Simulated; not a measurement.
# CH6BrGeP: rigid scan of one bond length from a Python script

How does the energy of CH6BrGeP change as one bond is stretched? A script is to give a rigid scan of one bond length; the system is CH6BrGeP. SMILES: [CH3][GeH]([PH2])[Br].

Computed with an electronic-structure code, driven from Python. Level of theory: B3LYP+D4/def2-SVP.

## 1. The structure

Bond lengths: C1–Ge2 1.944 Å, Ge2–P3 2.284 Å, Ge2–Br4 2.327 Å, C1–H5 1.109 Å, C1–H6 1.109 Å, C1–H7 1.109 Å, Ge2–H8 1.550 Å, P3–H9 1.453 Å, P3–H10 1.453 Å. Angles (14 of 15 angles, heavy atoms first): C1–Ge2–P3 109.3°, C1–Ge2–Br4 109.4°, P3–Ge2–Br4 109.5°, C1–Ge2–H8 109.5°, P3–Ge2–H8 109.6°, Br4–Ge2–H8 109.7°, Ge2–C1–H5 109.4°, Ge2–C1–H6 109.4°, Ge2–C1–H7 109.4°, Ge2–P3–H9 93.7°, Ge2–P3–H10 93.7°, H5–C1–H6 109.5°, H5–C1–H7 109.5°, H6–C1–H7 109.5°.

The script holds or builds the structure itself.

## 2. Script

Input file scan.py:

```python
"""Potential curve of CH6BrGeP along one bond."""

import dft as az
import matplotlib.pyplot as plt
import numpy as np

geometry_ang = [
    ("C", (-1.0038, -0.8728, -0.227)),
    ("Ge", (-0.1945, 0.8794, 0.0048)),
    ("P", (2.0735, 0.6498, 0.1543)),
    ("Br", (-1.0055, 1.8528, 1.957)),
    ("H", (-0.6157, -1.3382, -1.1562)),
    ("H", (-0.75, -1.514, 0.6419)),
    ("H", (-2.1054, -0.7643, -0.2986)),
    ("H", (-0.5462, 1.7756, -1.2097)),
    ("H", (2.1534, -0.2399, -0.9912)),
    ("H", (1.9943, -0.4284, 1.1246)),
]
molecule = az.Crystal.molecule()
for symbol, xyz in geometry_ang:
    molecule = molecule.atom(symbol, xyz)

symbols = [site.symbol for site in molecule.cartesian_sites]
start = np.array([site.position_ang for site in molecule.cartesian_sites])
axis = (start[9] - start[2]) / np.linalg.norm(start[9] - start[2])
moving = [9]
lengths, energies = [1.23, 1.34, 1.45, 1.6, 1.82, 2.18, 2.61, 3.2], []
for length in lengths:
    xyz = start.copy()
    xyz[moving] += (length - np.linalg.norm(start[9] - start[2])) * axis
    point = az.Crystal.molecule()
    for symbol, place in zip(symbols, xyz):
        point = point.atom(symbol, place.tolist())
    calculation = (
        point.calculation()
        .basis(gaussian="def2-SVP")
        .functional("B3LYP", dispersion="d4")
        .spin("collinear")
    )
    summary = calculation.run(threads=1, backend="cpu").report
    energies.append(summary["free_energy_ev"])
    print(f"r = {length:6.3f} A  E = {energies[-1]:.5f} eV  <S^2> = {abs(summary['mean_field']['state']['spin_squared']):.3f}")

print("energy above the lowest point (eV):", [round(e - min(energies), 3) for e in energies])
plt.figure(figsize=(4.5, 3))
plt.plot(lengths, np.array(energies) - min(energies), "o-")
plt.xlabel("bond length (A)")
plt.ylabel("E - E(min) (eV)")
plt.tight_layout()
plt.savefig("scan.png", dpi=100)
```

## 3. What the engine is handed

The engine receives this input (first run):

```yaml
crystal:
  periodic: [false, false, false]
  atoms:
    - { symbol: C, position_ang: [-1.0038, -0.8728, -0.227] }
    - { symbol: Ge, position_ang: [-0.1945, 0.8794, 0.0048] }
    - { symbol: P, position_ang: [2.0735, 0.6498, 0.1543] }
    - { symbol: Br, position_ang: [-1.0055, 1.8528, 1.957] }
    - { symbol: H, position_ang: [-0.6157, -1.3382, -1.1562] }
    - { symbol: H, position_ang: [-0.75, -1.514, 0.6419] }
    - { symbol: H, position_ang: [-2.1054, -0.7643, -0.2986] }
    - { symbol: H, position_ang: [-0.5462, 1.7756, -1.2097] }
    - { symbol: H, position_ang: [2.1534, -0.2399, -0.9912] }
    - { symbol: H, position_ang: [2.0064403498121255, -0.26312569233038235, 0.9758653860769524] }
basis:
  gaussian:
    orbitals: def2-SVP
hamiltonian:
  xc: b3lyp
  dispersion: d4
magnetization:
  spin_polarized: true
```

## 4. Launch

Launch:

```bash
$ python scan.py
```

Output:

```text
r =  1.230 A  E = -136972.80718 eV  <S^2> = 0.000
r =  1.340 A  E = -136973.28139 eV  <S^2> = 0.000
r =  1.450 A  E = -136973.37058 eV  <S^2> = 0.000
r =  1.600 A  E = -136973.14648 eV  <S^2> = 0.000
r =  1.820 A  E = -136972.50203 eV  <S^2> = 0.000
r =  2.180 A  E = -136971.32864 eV  <S^2> = 0.000
r =  2.610 A  E = -136970.30940 eV  <S^2> = 0.513
r =  3.200 A  E = -136969.86942 eV  <S^2> = 0.905
energy above the lowest point (eV): [0.563, 0.089, 0.0, 0.224, 0.869, 2.042, 3.061, 3.501]
```

Run time: 2.8 min. Hardware: 1 thread of Arm Neoverse V1, shared host; peak memory 0.69 GiB.

## 5. What changed from run to run

The engine's inputs for some of the other runs:

Run 4, against run 1:

```diff
@@ -13 +13 @@
-    - { symbol: H, position_ang: [2.0064403498121255, -0.26312569233038235, 0.9758653860769524] }
+    - { symbol: H, position_ang: [1.9862679347149599, -0.5377456160395219, 1.223002941238312] }
```

Run 5, against run 1:

```diff
@@ -13 +13 @@
-    - { symbol: H, position_ang: [2.0064403498121255, -0.26312569233038235, 0.9758653860769524] }
+    - { symbol: H, position_ang: [1.9742735257382669, -0.7010331382449562, 1.3699495956585799] }
```

Run 8, against run 1:

```diff
@@ -13 +13 @@
-    - { symbol: H, position_ang: [2.0064403498121255, -0.26312569233038235, 0.9758653860769524] }
+    - { symbol: H, position_ang: [1.8990358694299199, -1.725291232079044, 2.291705882476624] }
```

## 6. The runs side by side

From the records of these 8 runs:

```
run  distance (Å)  energy from run 3 (eV)  <S²>  SCF cycles  CPU time (s)
  1          1.23                  0.5634  0.00          15            14
  2          1.34                  0.0892  0.00          15            14
  3          1.45                  0.0000  0.00          15            14
  4          1.60                  0.2241  0.00          16            14
  5          1.82                  0.8685  0.00          17            14
  6          2.18                  2.0419  0.00          23            22
  7          2.61                  3.0612  0.51          57            38
  8          3.20                  3.5012  0.91          53            36
```

## 7. Summary of results

```
                  quantity     value
             runs compared         8
           range of energy  3.501 eV
lowest point, distance (Å)      1.45
```

In words: The lowest point, at 1.45, lies inside the range. The ends stand 0.563 and 3.5 eV above it. The distance scanned is the script's pair 2, 9. <S²> moves from 0.00 to 0.91: along the scan the mean field breaks spin symmetry. Caveats:
- The rest of the molecule is held rigid at a force-field or estimated start geometry, and the basis set is modest; single-reference methods fail as a bond breaks.
- b3lyp holds the VWN-RPA fit, as in Gaussian; the form of ORCA and Turbomole is b3lyp5.
